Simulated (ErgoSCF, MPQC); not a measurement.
# AlH3S (SMILES [AlH2][SH]), step by step, part 2 of 2


## (4) The H atom: the energy at UBP86/6-31G(d) (spherical functions) (run 17)

Input file input.in:

```
molecule<Molecule>: (
    symmetry = c1
    unit = angstrom
    { atoms geometry } = {
        H  [ 0.000000     0.000000     0.000000 ]
    }
)
basis<GaussianBasisSet>: (
    name = "6-31G*"
    molecule = $:molecule
    basisdir = "."
    puream = yes
)
mpqc: (
    checkpoint = no
    savestate = no
    restart = no
    do_energy = yes
    do_gradient = no
    optimize = no
    mole<UKS>: (
        molecule = $:molecule
        basis = $:basis
        total_charge = 0
        multiplicity = 2
        memory = 1000000000
        print_evals = yes
        print_npa = yes
        maxiter = 70
        value_accuracy = 1e-10
        functional<StdDenFunctional>: ( name = "BP86" )
        integrator<RadialAngularIntegrator>: ( grid = fine )
        guess_wavefunction<ExtendedHuckelWfn>: (
            molecule = $:molecule
            total_charge = 0
            multiplicity = 2
            basis<GaussianBasisSet>: (
                name = "STO-3G"
                molecule = $:molecule
            )
        )
    )
)
```

The basis set 6-31G* is read from a file made from the Basis Set Exchange's data (not shown).

The run is started by

```
$ mpqc input.in > input.out
```

The log of the run:

```text
MPQC: Massively Parallel Quantum Chemistry
                                   Version 2.3.1

  Using IntegralV3 by default for molecular integrals evaluation

  USCF::init: total charge = 0

  alpha = [ 1 ]
  beta  = [ 0 ]

  Molecular formula H

  The following keywords in "input.in" were ignored:
    mpqc:mole:guess_wavefunction:multiplicity

  MPQC options:
    matrixkit     = <ReplSCMatrixKit>
    restart       = no
    checkpoint    = no
    savestate     = no
    do_energy     = yes
    do_gradient   = no
    optimize      = no
    write_pdb     = no
    print_mole    = yes
    print_timings = yes

  SCF::compute: energy accuracy = 1.0000000e-10

  nuclear repulsion energy =    0.0000000000

  Projecting guess wavefunction into the present basis set
      Using symmetric orthogonalization.
      n(basis):             1
      Maximum orthogonalization residual = 1
      Minimum orthogonalization residual = 1
      docc = [ 0]
      socc = [ 1]

      Projecting the guess density.

        The number of electrons in the guess density = 1
        Using symmetric orthogonalization.
        n(basis):             2
        Maximum orthogonalization residual = 1.65829
        Minimum orthogonalization residual = 0.341708
        The number of electrons in the projected density = 0.999587

      Projecting the guess density.

        The number of electrons in the guess density = 1
        The number of electrons in the projected density = 0.999587

  Beginning iterations.  Basis is 6-31G*.
  Integrated electron density error = 0.000000235927
  iter     1 energy =   -0.4660544115 delta = 3.14925e-01
  Integrated electron density error = 0.000001832326
  iter     2 energy =   -0.4973421632 delta = 1.64863e-01
  Integrated electron density error = 0.000002096570
  iter     3 energy =   -0.4980682603 delta = 2.38260e-02
  Integrated electron density error = -0.000000011517
  iter     4 energy =   -0.4980975488 delta = 5.16352e-03
  Integrated electron density error = -0.000000007252
  iter     5 energy =   -0.4980989536 delta = 1.04913e-03
  Integrated electron density error = -0.000000000259
  iter     6 energy =   -0.4980990263 delta = 2.31422e-04
  Integrated electron density error = -0.000000000021
  iter     7 energy =   -0.4980990315 delta = 4.92402e-05
  Integrated electron density error = -0.000000000013
  iter     8 energy =   -0.4980990316 delta = 1.01497e-05
  Integrated electron density error = -0.000000000006
  iter     9 energy =   -0.4980990316 delta = 2.14459e-06
  Integrated electron density error = -0.000000000001
  iter    10 energy =   -0.4980990316 delta = 4.51751e-07
  Integrated electron density error = -0.000000000000
  iter    11 energy =   -0.4980990316 delta = 9.51495e-08
  Integrated electron density error = -0.000000000000
  iter    12 energy =   -0.4980990316 delta = 2.00408e-08
  Integrated electron density error = -0.000000000000
  iter    13 energy =   -0.4980990316 delta = 4.22109e-09
  Integrated electron density error = -0.000000000000
  iter    14 energy =   -0.4980990316 delta = 9.37352e-10
  Integrated electron density error = -0.000000000000
  iter    15 energy =   -0.4980990316 delta = 1.57221e-10

  <S^2>exact = 0.750000
  <S^2>      = 0.750000

  total scf energy =   -0.4980990316
Value of the MolecularEnergy:   -0.4980990316

  Unrestricted Kohn-Sham (UKS) Parameters:
    Function Parameters:
      value_accuracy    = 2.637869e-11 (1.000000e-10) (computed)
      gradient_accuracy = 0.000000e+00 (1.000000e-06)
      hessian_accuracy  = 0.000000e+00 (1.000000e-04)

    Molecule:
      Molecular formula: H
      molecule<Molecule>: (
        symmetry = c1
        unit = "angstrom"
        {  n atoms                        geometry                     }={
           1     H [    0.0000000000     0.0000000000     0.0000000000]
        }
      )
      Atomic Masses:
          1.00783

    Electronic basis:
      GaussianBasisSet:
        nbasis = 2
        nshell = 2
        nprim  = 4
        name = "6-31G*"
    Natural Population Analysis:
       n   atom    charge     ne(S)
        1    H    0.000000  1.000000

    SCF Parameters:
      maxiter = 70
      density_reset_frequency = 10
      level_shift = 0.250000

    UnrestrictedSCF Parameters:
      charge = 0
      nalpha = 1
      nbeta = 0
      alpha = [ 1 ]
      beta  = [ 0 ]

    Functional:
      Standard Density Functional: BP86
      Sum of Functionals:
        +0.0000000000000000 Hartree-Fock Exchange
        +1.0000000000000000
          Object of type SlaterXFunctional
        +1.0000000000000000
          Object of type Becke88XFunctional
        +1.0000000000000000
          Object of type P86CFunctional
        +1.0000000000000000
          Object of type PZ81LCFunctional
    Integrator:
      RadialAngularIntegrator:
        Pruned fine grid employed
                        CPU Wall
mpqc:                  0.07 0.07
  NAO:                 0.00 0.00
  calc:                0.06 0.06
    vector:            0.06 0.06
      density:         0.00 0.00
      evals:           0.00 0.00
      extrap:          0.00 0.00
      fock:            0.05 0.05
        integrate:     0.05 0.05
  input:               0.01 0.01
```

It took 0.14 s on 1 thread of Arm Neoverse V2, shared host.

## (5) All runs side by side

| run | level | SCF convergence threshold | solver | partner | energy (Eh) | wall time |
| --- | --- | --- | --- | --- | --- | --- |
| 1 | HF/pc-0 | – | diagonalisation | base | -640.868064 | 2.2 s |
| 2 | HF/pc-1 | – | diagonalisation | base | -641.203330 | 12 s |
| 3 | HF/pc-2 | – | diagonalisation | base | -641.245515 | 1.9 min |
| 4 | BP86/6-31G* (spherical functions) | 1e-05 | – | base | -642.467975 | 2.5 s |
| 5 | UBP86/6-31G* (spherical functions) | 1e-05 | – | atoms | -242.362702 | 0.36 s |
| 6 | UBP86/6-31G* (spherical functions) | 1e-05 | – | atoms | -0.498099 | 0.1 s |
| 7 | UBP86/6-31G* (spherical functions) | 1e-05 | – | atoms | -398.118761 | 0.22 s |
| 8 | BP86/6-31G* (spherical functions) | 1e-06 | – | base | -642.467975 | 3.9 s |
| 9 | UBP86/6-31G* (spherical functions) | 1e-06 | – | atoms | -242.362702 | 0.5 s |
| 10 | UBP86/6-31G* (spherical functions) | 1e-06 | – | atoms | -0.498099 | 0.1 s |
| 11 | UBP86/6-31G* (spherical functions) | 1e-06 | – | atoms | -398.118761 | 0.3 s |
| 12 | BP86/6-31G* (spherical functions) | 1e-08 | – | base | -642.467975 | 5.1 s |
| 13 | UBP86/6-31G* (spherical functions) | 1e-08 | – | atoms | not converged | 2.5 s |
| 14 | UBP86/6-31G* (spherical functions) | 1e-08 | – | atoms | -0.498099 | 0.12 s |
| 15 | UBP86/6-31G* (spherical functions) | 1e-08 | – | atoms | not converged | 2.7 s |
| 16 | BP86/6-31G* (spherical functions) | 1e-10 | – | base | -642.467975 | 11 s |
| 17 | UBP86/6-31G* (spherical functions) | 1e-10 | – | atoms | -0.498099 | 0.14 s |

Convergence of the total energy of singlet AlH3S with the SCF convergence threshold, against the last point:

| SCF convergence threshold | from the last (mEh) | wall time |
| --- | --- | --- |
| 1e-05 | +0.000 | 2.5 s |
| 1e-06 | -0.000 | 3.9 s |
| 1e-08 | +0.000 | 5.1 s |
| 1e-10 | +0.000 | 11 s |


Convergence of the HOMO energy of singlet AlH3S with the SCF convergence threshold, against the last point:

| SCF convergence threshold | from the last (eV) | wall time |
| --- | --- | --- |
| 1e-05 | -0.0000 | 2.5 s |
| 1e-06 | +0.0000 | 3.9 s |
| 1e-08 | +0.0000 | 5.1 s |
| 1e-10 | +0.0000 | 11 s |

## (6) Outcome

The summary covers parts 1 to 2.

| quantity | value |
| --- | --- |
| H atom, run 17: total energy | -0.49810 Eh |
| H atom, run 17: ⟨S²⟩ | 0.750 |
| electronic atomisation energy | 13.394 eV |

Taking the molecule apart into free atoms costs 13.39 eV (1292 kJ/mol), before zero-point energy and without spin-orbit coupling. All runs together took 2.6 min, the longest 1.9 min. 2 of the 17 runs did not end normally.
